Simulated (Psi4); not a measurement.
**CH5AlO2 (SMILES C[Al](O)O): TPSSh/def2-SVP**

What is the vertical singlet–triplet gap of CH5AlO2 at TPSSh/def2-SVP? 

The calculation is run with Psi4 1.11.

### 1 The system as given

CH5AlO2 has 9 atoms, charge 0, and is taken as a singlet. SMILES: `C[Al](O)O`. The shape is that of a PBE0-D4/def2-TZVP optimisation. This is one conformer, not always the lowest.

Bond lengths: C1–Al2 1.933 Å, Al2–O3 1.698 Å, Al2–O4 1.698 Å, C1–H5 1.093 Å, C1–H6 1.092 Å, C1–H7 1.094 Å, O3–H8 0.954 Å, O4–H9 0.955 Å. Some angles: C1–Al2–O3 118.6°, C1–Al2–O4 119.1°, O3–Al2–O4 122.3°, Al2–C1–H5 111.1°, Al2–C1–H6 111.7°, Al2–C1–H7 110.8°, Al2–O3–H8 125.6°, Al2–O4–H9 125.4°, H5–C1–H6 108.4°, H5–C1–H7 106.8°.

### 2 The energy at TPSSh/def2-SVP

ch5alo2.xyz

```xyz
9
CH5AlO2
C     -0.025110     1.109820    -1.034090
Al    -0.001290    -0.302910     0.285630
O      0.957740    -1.672870    -0.006720
O     -0.933740    -0.131550     1.694140
H     -0.226970     0.712350    -2.032300
H     -0.780650     1.863510    -0.803740
H      0.945840     1.611200    -1.084700
H      1.048330    -2.422320     0.577320
H     -0.984140    -0.767250     2.404460
```

job.py

```python
import psi4

psi4.set_memory('2200 MB')
psi4.set_num_threads(1)
psi4.core.set_output_file('run.log', False)

with open('ch5alo2.xyz') as f:
    atoms = ''.join(f.readlines()[2:])
geom = psi4.geometry('0 1\n' + atoms + 'symmetry c1\nno_reorient\nno_com')

psi4.set_options({
    'basis': 'def2-SVP',
    'puream': True,
    'e_convergence': 1e-09,
    'd_convergence': 1e-08,
    'scf_type': 'pk',
    'dft_radial_points': 99,
    'dft_spherical_points': 590,
})

E = psi4.energy("tpssh")
print(f'tpssh energy: {E:.10f} Eh')
```

The run is started by

```console
python job.py
```

run.log (excerpt; [...] marks lines left out):

```text
[...]
  Running in c1 symmetry.
[...]
  Nuclear repulsion =  158.332931051724785
[...]
  Multiplicity = 1
[...]
  Nalpha       = 20
  Nbeta        = 20
[...]
    Number of basis functions: 85
[...]
   @RKS iter   1:  -433.27694742054598   -2.74730e-01   1.41745e-02 DIIS/ADIIS
[...]
   @RKS iter  11:  -433.89642564771060   -3.18323e-12   5.48596e-09 DIIS
[...]
    Orbital Energies [Eh]
    ---------------------
    Doubly Occupied:
       1A    -55.884567     2A    -19.035387     3A    -19.035039
       4A    -10.093502     5A     -4.059765     6A     -2.610708
       7A     -2.605631     8A     -2.602456     9A     -0.928546
      10A     -0.919552    11A     -0.645900    12A     -0.479632
      13A     -0.460143    14A     -0.370103    15A     -0.367884
      16A     -0.329325    17A     -0.299856    18A     -0.284319
      19A     -0.284165    20A     -0.279501
[...]
  @RKS Final Energy:  -433.89642564771060
   => Energetics <=
    Nuclear Repulsion Energy =            158.3329310517247848
    One-Electron Energy =                -914.5818844563176526
    Two-Electron Energy =                 361.4651995989937063
    DFT Exchange-Correlation Energy =     -39.1126718421114816
    Empirical Dispersion Energy =           0.0000000000000000
    VV10 Nonlocal Energy =                  0.0000000000000000
    Total Energy =                       -433.8964256477106005
[...]
 Multipole Moments:
 ------------------------------------------------------------------------------------
     Multipole            Electronic (a.u.)      Nuclear  (a.u.)        Total (a.u.)
 ------------------------------------------------------------------------------------
 L = 1.  Multiply by 2.5417464519 to convert [e a0] to [Debye]
 Dipole X            :         -0.0264972            0.0509848            0.0244877
 Dipole Y            :         19.6747785          -20.2517791           -0.5770006
 Dipole Z            :        -18.4900638           19.0277468            0.5376830
 Magnitude           :                                                    0.7890706
[...]
```

On the terminal:

```text
tpssh energy: -433.8964256477 Eh
```

Run time: 59 s. Hardware: 1 thread of Intel Xeon Platinum 8259CL at 2.50GHz (Skylake/Cascade Lake), shared host; peak memory 1.4 GiB.

### 3 The triplet: energy and forces at UTPSSh/def2-SVP

calc.in

```
memory 2200 mb

molecule system {
  0 3
  C
  Al 1 R2
  O 2 R3 1 A3
  O 2 R4 3 A4 1 D4
  H 1 R5 2 A5 3 D5
  H 1 R6 5 A6 2 D6
  H 1 R7 6 A7 5 D7
  H 3 R8 2 A8 4 D8
  H 4 R9 2 A9 3 D9

  R2 = 1.9334
  R3 = 1.697645
  A3 = 118.62451
  R4 = 1.69786
  A4 = 122.31375
  D4 = -179.86856
  R5 = 1.093231
  A5 = 111.09246
  D5 = 50.69884
  R6 = 1.091765
  A6 = 108.41267
  D6 = -123.03645
  R7 = 1.093932
  A7 = 107.91429
  D7 = 115.273
  R8 = 0.954455
  A8 = 125.58357
  D8 = -0.37238
  R9 = 0.954573
  A9 = 125.38682
  D9 = 0.31744
  units angstrom
  symmetry c1
}

set {
  basis                def2-SVP
  reference            uks
  puream               true
  e_convergence        1e-09
  d_convergence        1e-08
  scf_type             pk
  dft_radial_points    99
  dft_spherical_points 590
  maxiter              100
}

e_tot, wfn = gradient('tpssh', return_wfn=True)
oeprop(wfn, 'MAYER_INDICES', 'WIBERG_LOWDIN_INDICES', 'MULLIKEN_CHARGES', title='TPSSH')
print_variables()
```

The run is started by

```console
psi4 -i calc.in -o calc.out -n 1
```

calc.out (excerpt; [...] marks lines left out):

```text
[...]
  Running in c1 symmetry.
[...]
  Nuclear repulsion =  158.332905006524697
[...]
  Multiplicity = 3
[...]
  Nalpha       = 21
  Nbeta        = 19
[...]
    Number of basis functions: 85
[...]
   @UKS iter   1:  -433.15569664294776   -1.53479e-01   1.17999e-02 ADIIS/DIIS
[...]
   @UKS iter  29:  -433.65305262761547   -1.05160e-11   6.36143e-09 DIIS
[...]
   @S^2 Observed:                2.004345210E+00
[...]
  @UKS Final Energy:  -433.65305262761547
   => Energetics <=
    Nuclear Repulsion Energy =            158.3329050065246975
    One-Electron Energy =                -912.8124271725137078
    Two-Electron Energy =                 359.8097488184633903
    DFT Exchange-Correlation Energy =     -38.9832792800898531
    Empirical Dispersion Energy =           0.0000000000000000
    VV10 Nonlocal Energy =                  0.0000000000000000
    Total Energy =                       -433.6530526276154660
[...]
 Multipole Moments:
 ------------------------------------------------------------------------------------
     Multipole            Electronic (a.u.)      Nuclear  (a.u.)        Total (a.u.)
 ------------------------------------------------------------------------------------
 L = 1.  Multiply by 2.5417464519 to convert [e a0] to [Debye]
 Dipole X            :          0.0364275            0.0241119            0.0605394
 Dipole Y            :          0.0281875           -0.0344912           -0.0063037
 Dipole Z            :          3.4547518           -3.2037689            0.2509828
 Magnitude           :                                                    0.2582579
[...]
  -Total Gradient:
     Atom            X                  Y                   Z
    ------   -----------------  -----------------  -----------------
       1       -0.001227901277     0.001117183612     0.036751794385
       2        0.002936965206     0.000055802123     0.004078363739
       3        0.006828569999     0.043924918677     0.011990656844
       4       -0.007993869550    -0.044798466759     0.011814528417
       5        0.009398352636     0.006291836075    -0.004048541455
       6        0.001542471162    -0.010429931096    -0.003315308422
       7       -0.010855377623     0.003267647695    -0.003400128428
       8       -0.007153057884     0.000471814792    -0.026654659843
       9        0.006522956113     0.000096230963    -0.027256918486
[...]
```

It took 4.3 min on 1 thread of Intel Xeon Platinum 8259CL at 2.50GHz (Skylake/Cascade Lake), shared host; peak memory 1.4 GiB.

### 4 Results

At TPSSh/def2-SVP:

| quantity | value |
| --- | --- |
| singlet: total energy | -433.89643 Eh |
| singlet: dipole moment | 2.01 D |
| singlet: HOMO energy | -7.61 eV |
| singlet: LUMO energy | -0.11 eV |
| singlet: HOMO–LUMO gap | 7.50 eV |
| triplet: total energy | -433.65305 Eh |
| triplet: dipole moment | 0.66 D |
| triplet: HOMO energy (highest over α and β) | -1.76 eV |
| triplet: ⟨S²⟩ | 2.004 |
| triplet: largest force on an atom | 2.418 eV/Å |
| vertical energy of the triplet above the singlet | 6.623 eV |

In words: At this shape the triplet lies 6.62 eV (639 kJ/mol) above the singlet. Mulliken charges (triplet) run from -0.28 on C1 to +0.18 on H8; they depend strongly on the basis.
